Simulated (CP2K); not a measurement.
**IPEA1-xTB run of C7H14O (3-heptanone)**

Aim: the energy change on altering one bond length of C7H14O (3-heptanone) at IPEA1-xTB, from 2 runs. 

The calculation is run with CP2K 2026.2.

3 further runs of the same task are left out: 1 that didn't finish, 2 set aside as unsound or not needed.

### Step 1. The structure to begin with

The species is C7H14O (22 atoms), meant as a singlet with charge 0. As SMILES, `CCCCC(=O)CC`. The coordinates come from a GFN2-xTB relaxation. This is one conformer, not always the lowest.

Some bond lengths: C1–C2 1.524 Å, C2–C3 1.527 Å, C3–C4 1.535 Å, C4–C5 1.512 Å, C5–O6 1.205 Å, C5–C7 1.515 Å, C7–C8 1.531 Å, C1–H9 1.087 Å, C1–H10 1.088 Å, C1–H11 1.088 Å, C2–H12 1.092 Å, C2–H13 1.092 Å, C3–H14 1.093 Å, C3–H15 1.093 Å, C4–H16 1.091 Å, C4–H17 1.091 Å. Some angles: C1–C2–C3 111.5°, C2–C3–C4 112.3°, C3–C4–C5 111.0°, C4–C5–O6 122.6°, C4–C5–C7 115.3°, O6–C5–C7 122.1°, C5–C7–C8 109.1°, C1–C2–H12 109.5°, C1–C2–H13 109.5°, C3–C2–H12 109.2°.

### Step 2. A single-point energy at IPEA1-xTB

Input file molecule.xyz:

```xyz
22

C     -0.633920    -3.117650     0.784400
C      0.229590    -1.862570     0.767750
C     -0.613200    -0.601770     0.943180
C      0.240670     0.674020     0.945110
C      0.946790     0.856990    -0.379810
O      2.112290     0.592400    -0.536450
C      0.093780     1.424970    -1.495280
C      0.188630     2.952690    -1.469070
H     -0.018810    -4.005140     0.659050
H     -1.169690    -3.201560     1.727850
H     -1.364050    -3.090440    -0.022010
H      0.967410    -1.916610     1.570680
H      0.775710    -1.807430    -0.175830
H     -1.153790    -0.658640     1.891070
H     -1.355170    -0.548730     0.143030
H     -0.402360     1.535330     1.133490
H      0.989150     0.603080     1.736110
H     -0.945510     1.118910    -1.377050
H      0.473300     1.060500    -2.450920
H     -0.187140     3.348690    -0.527980
H      1.223540     3.265690    -1.586340
H     -0.397200     3.377290    -2.280990
```

Input file job.inp:

```
&GLOBAL
    PROJECT_NAME job
    RUN_TYPE ENERGY
    PRINT_LEVEL MEDIUM
&END GLOBAL
&FORCE_EVAL
    METHOD Quickstep
    &DFT
        CHARGE 0
        MULTIPLICITY 1
        &QS
            METHOD XTB
            EPS_DEFAULT 1.0E-10
            &XTB
                GFN_TYPE TBLITE
                &TBLITE
                    METHOD IPEA1
                &END TBLITE
                CHECK_ATOMIC_CHARGES F
            &END XTB
        &END QS
        &POISSON
            PERIODIC NONE
            POISSON_SOLVER ANALYTIC
        &END POISSON
        # SCF settings
        &SCF
            SCF_GUESS ATOMIC
            EPS_SCF 1.0E-07
            MAX_SCF 150
            ADDED_MOS 8
            &DIAGONALIZATION
                ALGORITHM STANDARD
            &END DIAGONALIZATION
            &MIXING
                METHOD DIRECT_P_MIXING
                ALPHA 0.4
            &END MIXING
            &SMEAR ON
                METHOD FERMI_DIRAC
                ELECTRONIC_TEMPERATURE [K] 300
            &END SMEAR
        &END SCF
        # extra output
        &PRINT
            &MOMENTS
                PERIODIC F
                REFERENCE COM
                MAX_MOMENT 1
            &END MOMENTS
            &MO ON
                ENERGIES T
                OCCUPATION_NUMBERS T
                NDIGITS 6
                &EACH
                    QS_SCF 0
                &END EACH
                ADD_LAST NUMERIC
            &END MO
            &HIRSHFELD OFF
            &END HIRSHFELD
        &END PRINT
    &END DFT
    &SUBSYS
        # box in angstrom
        &CELL
            ABC [angstrom] 15.5 19.4 16.3
            PERIODIC NONE
        &END CELL
        &TOPOLOGY
            COORD_FILE_NAME molecule.xyz
            COORD_FILE_FORMAT XYZ
            &CENTER_COORDINATES
            &END CENTER_COORDINATES
        &END TOPOLOGY
    &END SUBSYS
&END FORCE_EVAL
```

The run is started by

```console
$ OMP_NUM_THREADS=1 cp2k.psmp -i job.inp > job.out 2>&1
```

Standard output:

```text
CP2K| version string:                                       CP2K version 2026.2
[...]
 GLOBAL| Method name                                                        CP2K
[...]
 GLOBAL| Run type                                                         ENERGY
[...]
                             - Atoms:                                         22
[...]
                             - Spherical basis functions:                     68
[...]
 Number of electrons:                                                         48
[...]
  *** SCF run converged in    23 steps ***
[...]
  Fermi energy:                                                -0.27036940929952
[...]
 TB_DIPOLE| Moment [Debye]         -2.49452810       0.51344033       0.33413378
 TB_DIPOLE| Derivative [a.u.]       0.00000000       0.00000000       0.00000000
[...]
 ENERGY| Total FORCE_EVAL ( QS ) energy [hartree]            -29.562847830708375
[...]
```

It took 1.1 s on 1 thread of AMD EPYC 7R43 (Zen 3), shared host; peak memory 0.19 GiB.

### Step 3. The distorted shape

Input file molecule.xyz:

```xyz
22

C     -0.548561    -2.990112     0.784593
C      0.314949    -1.735032     0.767943
C     -0.527841    -0.474232     0.943373
C      0.240670     0.674020     0.945110
C      0.946790     0.856990    -0.379810
O      2.112290     0.592400    -0.536450
C      0.093780     1.424970    -1.495280
C      0.188630     2.952690    -1.469070
H      0.066549    -3.877602     0.659243
H     -1.084331    -3.074022     1.728043
H     -1.278691    -2.962902    -0.021817
H      1.052769    -1.789072     1.570873
H      0.861069    -1.679892    -0.175637
H     -1.068431    -0.531102     1.891263
H     -1.269811    -0.421192     0.143223
H     -0.402360     1.535330     1.133490
H      0.989150     0.603080     1.736110
H     -0.945510     1.118910    -1.377050
H      0.473300     1.060500    -2.450920
H     -0.187140     3.348690    -0.527980
H      1.223540     3.265690    -1.586340
H     -0.397200     3.377290    -2.280990
```

Input file calc.inp:

```
&GLOBAL
  PROJECT calc
  RUN_TYPE ENERGY
  PRINT_LEVEL MEDIUM
&END GLOBAL

&FORCE_EVAL
  METHOD QS
  &DFT
    CHARGE 0
    MULTIPLICITY 1
    &QS
      METHOD XTB
      EPS_DEFAULT 1.0E-10
      &XTB
        GFN_TYPE TBLITE
        &TBLITE
          METHOD IPEA1
        &END TBLITE
        CHECK_ATOMIC_CHARGES F
      &END XTB
    &END QS
    ! cluster boundary conditions
    &POISSON
      PERIODIC NONE
      POISSON_SOLVER ANALYTIC
    &END POISSON
    ! self-consistent field
    &SCF
      SCF_GUESS ATOMIC
      EPS_SCF 1.0E-07
      MAX_SCF 150
      ADDED_MOS 8
      &DIAGONALIZATION
        ALGORITHM STANDARD
      &END DIAGONALIZATION
      &MIXING
        METHOD DIRECT_P_MIXING
        ALPHA 0.4
      &END MIXING
      &SMEAR ON
        METHOD FERMI_DIRAC
        ELECTRONIC_TEMPERATURE [K] 300
      &END SMEAR
    &END SCF
    ! extra output
    &PRINT
      &MOMENTS
        PERIODIC F
        REFERENCE COM
        MAX_MOMENT 1
      &END MOMENTS
      &MO ON
        ENERGIES T
        OCCUPATION_NUMBERS T
        NDIGITS 6
        &EACH
          QS_SCF 0
        &END EACH
        ADD_LAST NUMERIC
      &END MO
      &HIRSHFELD OFF
      &END HIRSHFELD
    &END PRINT
  &END DFT
  ! structure
  &SUBSYS
    &CELL
      ABC [angstrom] 15.4 19.3 16.3
      PERIODIC NONE
    &END CELL
    &TOPOLOGY
      COORD_FILE_NAME molecule.xyz
      COORD_FILE_FORMAT XYZ
      &CENTER_COORDINATES
      &END CENTER_COORDINATES
    &END TOPOLOGY
  &END SUBSYS
&END FORCE_EVAL
```

The run is started by

```console
$ OMP_NUM_THREADS=1 cp2k.psmp -i calc.inp -o calc.out
```

Standard output:

```text
CP2K| version string:                                       CP2K version 2026.2
[...]
 GLOBAL| Method name                                                        CP2K
[...]
 GLOBAL| Run type                                                         ENERGY
[...]
                             - Atoms:                                         22
[...]
                             - Spherical basis functions:                     68
[...]
 Number of electrons:                                                         48
[...]
  *** SCF run converged in    23 steps ***
[...]
  Fermi energy:                                                -0.26934701978785
[...]
 TB_DIPOLE| Moment [Debye]         -2.46705859       0.63398776       0.31665468
 TB_DIPOLE| Derivative [a.u.]       0.00000000       0.00000000       0.00000000
[...]
 ENERGY| Total FORCE_EVAL ( QS ) energy [hartree]            -29.543269951423685
[...]
```

Wall time 1.1 s (1 thread of AMD EPYC 7R43 (Zen 3), shared host); peak memory 0.19 GiB.

### Step 4. Results

Level: IPEA1-xTB.

| quantity | value |
| --- | --- |
| first shape: total energy | -29.56285 Eh |
| first shape: dipole moment (from atomic charges alone) | 2.57 D |
| first shape: HOMO energy | -11.31 eV |
| first shape: LUMO energy | -6.48 eV |
| first shape: HOMO–LUMO gap | 4.83 eV |
| distorted shape: total energy | -29.54327 Eh |
| distorted shape: dipole moment (from atomic charges alone) | 2.57 D |
| distorted shape: HOMO energy | -11.24 eV |
| distorted shape: LUMO energy | -6.45 eV |
| distorted shape: HOMO–LUMO gap | 4.79 eV |
| energy change with the C3–C4 bond shortened from 1.535 to 1.382 Å | 0.533 eV |

In words: With the C3–C4 bond shortened from 1.535 to 1.382 Å the energy rises by 0.53 eV (12.3 kcal/mol). The first shape isn't relaxed at this level, so the change isn't measured from a minimum. The dipole (first shape) comes from point charges on the atoms alone, without atomic dipoles, so it is partial. The dipole (distorted shape) comes from point charges on the atoms alone, without atomic dipoles, so it is partial.
